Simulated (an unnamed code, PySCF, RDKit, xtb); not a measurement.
# Which structure has the formula LiGeCF?, part 2 of 2

Task: start from the formula LiGeCF, draw up candidate structures, narrow them down in stages, and characterise the one that lies lowest at 298.15 K.

xtb, the unnamed code and PySCF; isolated molecules. Earlier steps stand in the parts before.

## 13. Frequencies after a tight-binding relaxation (GFN2-xTB)

start.xyz

```xyz
4
c541a
C      1.149095     0.849987    -2.611005
F     -0.101809     1.134864    -2.950993
Ge     2.880761     0.568341    -2.545005
Li     1.292093     0.264642    -0.587263
```

Run with:

```bash
$ xtb start.xyz --gfn 2 --ohess tight
```

Standard output, shortened:

```text
* xtb version 6.7.1
[...]
          :  # basis functions                  22          :
[...]
          :  # electrons                        16          :
[...]
          :  Hamiltonian                  GFN2-xTB          :
[...]
          :  net charge                          0          :
          :  unpaired electrons                  0          :
[...]
   *** convergence criteria satisfied after 17 iterations ***
[...]
   *** GEOMETRY OPTIMIZATION CONVERGED AFTER 9 ITERATIONS ***
[...]
   *** convergence criteria satisfied after 3 iterations ***
[...]
         ::                     SUMMARY                     ::
         :::::::::::::::::::::::::::::::::::::::::::::::::::::
         :: total energy              -8.987152378963 Eh    ::
         :: gradient norm              0.000043947024 Eh/a0 ::
         :: HOMO-LUMO gap              2.499709549246 eV    ::
         ::.................................................::
         :: SCC energy                -9.035592456317 Eh    ::
         :: -> isotropic ES            0.034592937701 Eh    ::
         :: -> anisotropic ES          0.002832332224 Eh    ::
         :: -> anisotropic XC         -0.004952491635 Eh    ::
         :: -> dispersion             -0.001744379707 Eh    ::
         :: repulsion energy           0.048440077354 Eh    ::
         :: add. restraining           0.000000000000 Eh    ::
         :: total charge               0.000000000000 e     ::
         :::::::::::::::::::::::::::::::::::::::::::::::::::::
[...]
         8        2.0000           -0.3044537              -8.2846 (HOMO)
         9                         -0.2125911              -5.7849 (LUMO)
[...]
     #   Z          covCN         q      C6AA      α(0)
     1   6 C        2.447    -0.146    32.183     9.257
     2   9 F        0.800    -0.249    11.749     4.049
     3  32 Ge       1.701     0.002   258.793    33.635
     4   3 Li       1.577     0.393    36.436    18.257
[...]
molecular dipole:
                 x           y           z       tot (Debye)
 q only:        0.687      -0.563       1.646
   full:        0.338      -0.625       2.060       5.540
molecular quadrupole (traceless):
[...]
          | TOTAL ENERGY               -8.987152378962 Eh   |
          | TOTAL ENTHALPY             -8.974446185296 Eh   |
          | TOTAL FREE ENERGY          -9.009068470862 Eh   |
          | GRADIENT NORM               0.000043983373 Eh/α |
[...]
```

## 14. Electronic excitations (TD-PBE0/def2-SVPD)

An in-house driver calls PySCF's response routines at TD-PBE0/def2-SVPD; it has no typed input.

Standard output:

```text
coarse grid: 22984 points
cycle   1  E = -2221.5722744078  dE = -2.899e-01  |g| = 4.556e-01  |ddm| = 2.407e+00
cycle   2  E = -2221.3616830004  dE =  2.106e-01  |g| = 9.284e-01  |ddm| = 1.350e+00
cycle   3  E = -2221.5917286265  dE = -2.300e-01  |g| = 2.672e-01  |ddm| = 1.102e+00
cycle   4  E = -2221.6146730119  dE = -2.294e-02  |g| = 5.194e-02  |ddm| = 2.994e-01
cycle   5  E = -2221.6151525298  dE = -4.795e-04  |g| = 2.645e-02  |ddm| = 6.355e-02
cycle   6  E = -2221.6152878077  dE = -1.353e-04  |g| = 2.894e-03  |ddm| = 2.047e-02
cycle   7  E = -2221.6152890823  dE = -1.275e-06  |g| = 7.174e-04  |ddm| = 5.227e-03
final grid: 46704 points
cycle   8  E = -2221.6152737510  dE = -2.894e-08  |g| = 8.451e-04  |ddm| = 2.208e-03
cycle   9  E = -2221.6152736170  dE =  1.340e-07  |g| = 1.145e-03  |ddm| = 2.269e-03
cycle  10  E = -2221.6152738158  dE = -1.988e-07  |g| = 4.083e-04  |ddm| = 1.339e-03
cycle  11  E = -2221.6152738648  dE = -4.904e-08  |g| = 6.523e-05  |ddm| = 4.265e-04
cycle  12  E = -2221.6152738658  dE = -9.732e-10  |g| = 1.463e-05  |ddm| = 6.546e-05
converged SCF energy = -2221.6152738658

Static polarisability (au): isotropic 66.405, principal 58.078 65.211 75.927

Singlet excitations
state   eV       nm        f      main configurations
  1   2.5214    491.7   0.00013   H->L+1 0.58, H->L 0.40
  2   2.9514    420.1   0.02906   H->L 0.59, H->L+1 0.40
  3   3.4106    363.5   0.02064   H-1->L 0.55, H-1->L+1 0.23, H->L+2 0.18
  4   3.5601    348.3   0.04427   H-1->L+1 0.59, H-1->L 0.36
  5   4.2942    288.7   0.00462   H-1->L+2 0.76, H-1->L+3 0.22
  6   4.6538    266.4   0.09377   H->L+3 0.62, H->L+2 0.32
  7   4.9679    249.6   0.00014   H-1->L+3 0.54, H->L+5 0.18, H->L+4 0.15
  8   5.0018    247.9   0.10112   H->L+2 0.32, H-1->L+5 0.21, H->L+3 0.14

Triplet excitations (Tamm-Dancoff, eV): 2.1224 2.2410 2.8339
```

The roots found:

| excited state | energy (eV) | strength |
| --- | --- | --- |
| 1 | 2.521 | 0.0001 |
| 2 | 2.951 | 0.0291 |
| 3 | 3.411 | 0.0206 |
| 4 | 3.560 | 0.0443 |
| 5 | 4.294 | 0.0046 |
| 6 | 4.654 | 0.0938 |
| 7 | 4.968 | 0.0001 |
| 8 | 5.002 | 0.1011 |

## 15. NMR shieldings (GIAO PBE0/pcSseg-1)

An in-house driver calls PySCF's response routines at GIAO PBE0/pcSseg-1; it has no typed input.

Standard output:

```text
coarse grid: 22984 points
cycle   1  E = -2221.6741440080  dE = -3.430e-01  |g| = 8.650e-01  |ddm| = 2.126e+00
cycle   2  E = -2221.3968206615  dE =  2.773e-01  |g| = 1.250e+00  |ddm| = 1.272e+00
cycle   3  E = -2221.6262722505  dE = -2.295e-01  |g| = 6.045e-01  |ddm| = 1.412e+00
cycle   4  E = -2221.7403792700  dE = -1.141e-01  |g| = 8.963e-02  |ddm| = 5.646e-01
cycle   5  E = -2221.7412496368  dE = -8.704e-04  |g| = 5.971e-02  |ddm| = 8.568e-02
cycle   6  E = -2221.7419412298  dE = -6.916e-04  |g| = 8.771e-03  |ddm| = 3.565e-02
cycle   7  E = -2221.7419516005  dE = -1.037e-05  |g| = 1.619e-03  |ddm| = 9.825e-03
cycle   8  E = -2221.7419523625  dE = -7.620e-07  |g| = 2.352e-04  |ddm| = 2.093e-03
final grid: 46704 points
cycle   9  E = -2221.7419374068  dE = -9.922e-09  |g| = 2.754e-04  |ddm| = 6.658e-04
cycle  10  E = -2221.7419372812  dE =  1.256e-07  |g| = 7.005e-04  |ddm| = 8.372e-04
cycle  11  E = -2221.7419374284  dE = -1.472e-07  |g| = 1.112e-04  |ddm| = 6.469e-04
cycle  12  E = -2221.7419374322  dE = -3.783e-09  |g| = 1.841e-05  |ddm| = 1.251e-04
cycle  13  E = -2221.7419374322  dE = -6.185e-11  |g| = 5.572e-06  |ddm| = 1.343e-05
converged SCF energy = -2221.7419374322

GIAO shielding tensors (ppm)
atom      isotropic    diamagn.    paramagn.     s11        s22        s33       span
  0 C       18.994     262.124    -243.130   -120.837    -90.822    268.641    389.478
  1 F      225.283     474.080    -248.797     52.759    112.819    510.270    457.511
  2 Ge    2085.163    2760.854    -675.691   1684.463   1873.763   2697.263   1012.800
  3 Li      86.718     103.497     -16.779     78.405     79.953    101.797     23.392
```

Isotropic shieldings (absolute, not shifts):

| atoms | shielding (ppm) |
| --- | --- |
| C1 | 19.0 |
| F2 | 225.3 |
| Ge3 | 2085.2 |
| Li4 | 86.7 |

## 16. The cation at the same geometry (PBE0/def2-TZVPD)

input.yaml

```yaml
crystal:
  periodic: [false, false, false]
  atoms:
    - symbol: C
      position_ang: [1.149095, 0.849987, -2.611005]
    - symbol: F
      position_ang: [-0.101809, 1.134864, -2.950993]
    - symbol: Ge
      position_ang: [2.880761, 0.568341, -2.545005]
    - symbol: Li
      position_ang: [1.292093, 0.264642, -0.587263]
basis:
  gaussian: {orbitals: def2-TZVPD}
magnetization: {spin_polarized: true, initial_magnetization: 1}
hamiltonian: {xc: pbe0}
total_charge: 1
```

Run with:

```bash
$ dft run input.yaml --threads 1 --pin off --max-ram 2610MiB --events-out events.jsonl --progress --plain --runs-dir runs
```

Standard output:

```text
Warning: RAYON_NUM_THREADS=1 ignored (pool sized by the plan → 1); use --threads N
[... 2 set-up lines as earlier in the session ...]
  parameter a = 0.25
  parameter kappa = 0.804
  parameter beta = 0.06672455060314922
  exchange = (1 - a)*pbe_x(kappa = kappa, mu = beta*pi^2/3) + a*exact_x
  correlation = pbe_c(beta = beta)
962 factors; their error is unknown
mean field evaluation 1: about -60422.4570 eV, gradient 8.0e1 eV
mean field evaluation 2: about -59899.6605 eV, gradient 2.2e2 eV
mean field evaluation 4: about -60449.1852 eV, gradient 4.7e1 eV
mean field evaluation 8: about -60456.5464 eV, gradient 3.0e-1 eV
mean field evaluation 16: about -60456.7904 eV, gradient 3.1e-2 eV
mean field evaluation 32: about -60456.0210 eV, gradient 5.7e0 eV
mean field -60457.38010812 eV, -2221.7677394894 hartree, gradient 2.8e-5 eV, S^2 0.756268; 4 other end points of the search recorded, 0 dependent functions left out
reference -60457.38013901 eV, -2221.7677406247 hartree; 25, 24 occupied and 123, 124 virtual orbitals, 962 factors
Total energy: -60457.38013901 eV, -2221.7677406247 hartree
```

It took 40 s on 1 thread of Intel Xeon at 2.50GHz (Skylake/Cascade Lake), shared host.

Difference from the parent: 7.33 eV.

## 17. The anion at the same geometry (PBE0/def2-TZVPD)

input.yaml

```yaml
crystal:
  periodic: [false, false, false]
  atoms:
    - {symbol: C, position_ang: [1.149095, 0.849987, -2.611005]}
    - {symbol: F, position_ang: [-0.101809, 1.134864, -2.950993]}
    - {symbol: Ge, position_ang: [2.880761, 0.568341, -2.545005]}
    - {symbol: Li, position_ang: [1.292093, 0.264642, -0.587263]}
basis:
  gaussian:
    orbitals: def2-TZVPD
total_charge: -1
magnetization:
  spin_polarized: true
  initial_magnetization: 1
scf:
  lower_state_search: off
hamiltonian:
  xc: {name: PBE0}
```

Run with:

```bash
$ dft run input.yaml --threads 1 --pin off --max-ram 2610MiB --events-out events.jsonl --progress --plain --runs-dir runs
```

Standard output, shortened:

```text
Warning: RAYON_NUM_THREADS=1 ignored (pool sized by the plan → 1); use --threads N
[... 2 set-up lines as earlier in the session ...]
[...]
962 factors; their error is unknown
[...]
mean field -60465.24250160 eV, -2222.0566771203 hartree, gradient 6.4e-6 eV, S^2 0.752440; 0 other end points of the search recorded, 0 dependent functions left out
reference -60465.24254930 eV, -2222.0566788734 hartree; 26, 25 occupied and 122, 123 virtual orbitals, 962 factors
Total energy: -60465.24254930 eV, -2222.0566788734 hartree
Checks for a lower state left out: stability, starts, cluster_reference, orbital_swaps, neighbouring_geometries, increment
```

Wall time 18 s (1 thread of Intel Xeon at 2.50GHz (Skylake/Cascade Lake), shared host).

Parent less the species with the added electron: 0.53 eV.

## 18. The triplet at the same geometry (PBE0/def2-TZVPD)

input.yaml, as its differences from that of step 17:

```diff
@@ -8,11 +8,4 @@
 basis:
-  gaussian:
-    orbitals: def2-TZVPD
-total_charge: -1
-magnetization:
-  spin_polarized: true
-  initial_magnetization: 1
-scf:
-  lower_state_search: off
-hamiltonian:
-  xc: {name: PBE0}
+  gaussian: {orbitals: def2-TZVPD}
+hamiltonian: {xc: {name: PBE0}}
+magnetization: {spin_polarized: true, initial_magnetization: 2}
```

Run with:

```bash
$ dft run input.yaml --threads 1 --pin off --max-ram 2610MiB --events-out events.jsonl --progress --plain --runs-dir runs
```

Standard output, shortened:

```text
Warning: RAYON_NUM_THREADS=1 ignored (pool sized by the plan → 1); use --threads N
[... 7 set-up lines as earlier in the session ...]
962 factors; their error is unknown
mean field evaluation 1: about -60457.9951 eV, gradient 2.9e1 eV
mean field evaluation 2: about -60440.7987 eV, gradient 5.3e1 eV
mean field evaluation 4: about -60462.2982 eV, gradient 3.1e0 eV
mean field evaluation 8: about -60462.3626 eV, gradient 1.4e-1 eV
mean field evaluation 16: about -60462.6038 eV, gradient 3.1e-3 eV
mean field evaluation 32: about -60462.6218 eV, gradient 1.2e-3 eV
mean field evaluation 64: about -60462.4700 eV, gradient 1.5e0 eV
mean field -60462.62176335 eV, -2221.9603667662 hartree, gradient 3.9e-6 eV, S^2 2.010684; 12 other end points of the search recorded, 0 dependent functions left out
reference -60462.62182036 eV, -2221.9603688613 hartree; 26, 24 occupied and 122, 124 virtual orbitals, 962 factors
Total energy: -60462.62182036 eV, -2221.9603688613 hartree
```

It took 2.1 min on 1 thread of Intel Xeon at 2.50GHz (Skylake/Cascade Lake), shared host; peak memory 0.55 GiB.

It lies 2.09 eV above the singlet.

## 19. Stability of the closed-shell solution (PBE0/def2-SVP)

job.py

```python
# F[C]1=[Ge+][Li-]1
from pyscf import gto, dft

mol = gto.M(
    atom='''
C    1.149095   0.849987  -2.611005
F   -0.101809   1.134864  -2.950993
Ge   2.880761   0.568341  -2.545005
Li   1.292093   0.264642  -0.587263
''',
    basis='def2-svp',
    verbose=3,
    max_memory=1860,
    spin=0,
    charge=0,
)

myscf = dft.RKS(mol, xc='pbe0')
myscf = myscf.density_fit(auxbasis='def2-universal-jkfit')
myscf.max_cycle = 100
myscf.grids.level = 3
myscf.kernel()
if not myscf.converged:
    myscf = myscf.newton().run(myscf.mo_coeff, myscf.mo_occ)

etot = myscf.e_tot
print(f'total energy: {etot:.8f} hartree')
mo_i, mo_e, stable_i, stable_e = myscf.stability(internal=True, external=True, return_status=True)
print('stable: internal', stable_i, 'external', stable_e)
```

Run with:

```bash
$ OMP_NUM_THREADS=1 python job.py
```

Standard output:

```text
converged SCF energy = -2221.60257440219
total energy: -2221.60257440 hartree
<class 'pyscf.df.df_jk.DFRKS'> wavefunction is stable in the internal stability analysis
<class 'pyscf.df.df_jk.DFRKS'> wavefunction is stable in the real -> complex stability analysis
<class 'pyscf.df.df_jk.DFRKS'> wavefunction is stable in the RHF/RKS -> UHF/UKS stability analysis
stable: internal True external True
```

## 20. Outcome

What follows sums up all 2 parts.

| quantity | value |
| --- | --- |
| lowest structure found | [F][C]1[Li][Ge]1 ‡, singlet, Cs |
| next finalist | [F]1[Li]2[Ge][C]12 ‡, singlet, 2.0 kcal/mol higher in G |
| share at equilibrium, among the finalists | 96.7 % |
| funnel | 13 starts, 5 minima at GFN2-xTB, 8 screening runs, 3 relaxed, 3 ranked |
| harmonic wavenumbers, lowest and highest (B3LYP-D3(BJ)/def2-SVP) | 166 and 1364 cm⁻¹ |
| rotational constants, same geometry | 0.5401, 0.1078, 0.08983 cm⁻¹ |
| dipole moment (PBE0/def2-TZVPD) | 5.61 D |
| HOMO energy (PBE0/def2-TZVPD) | -5.35 eV |
| LUMO energy (PBE0/def2-TZVPD) | -1.42 eV |
| HOMO–LUMO gap (PBE0/def2-TZVPD) | 3.93 eV |
| lowest excitation (TD-PBE0/def2-SVPD) | 2.52 eV (f = 0.000) |
| strongest of the states computed, same level | 5.00 eV (f = 0.101) |
| lowest triplet excitation, same level, Tamm-Dancoff | 2.12 eV |
| vertical ionisation energy | 7.33 eV |
| vertical electron affinity | 0.53 eV |
| vertical triplet less singlet | +2.09 eV |

**Reading.** `[F][C]1[Li][Ge]1` ‡ comes out lowest. The next finalist is drawn with the same bonds, or is the same ion pair with the metal elsewhere. A large T1 diagnostic among the finalists warns that one reference determinant may not suffice. It concerns: the finalist [Li]1[C][Ge][F]1 ‡ (triplet). Lowest found is not proven lowest: the search is finite, and each finalist counts with one conformer. Bonds to the alkali or alkaline-earth atom are largely ionic, and its place along soft bends is ill-defined.

‡ marks the bonded skeleton alone, with all bonds drawn single: no Lewis structure was assigned that passes a check against the bond lengths.
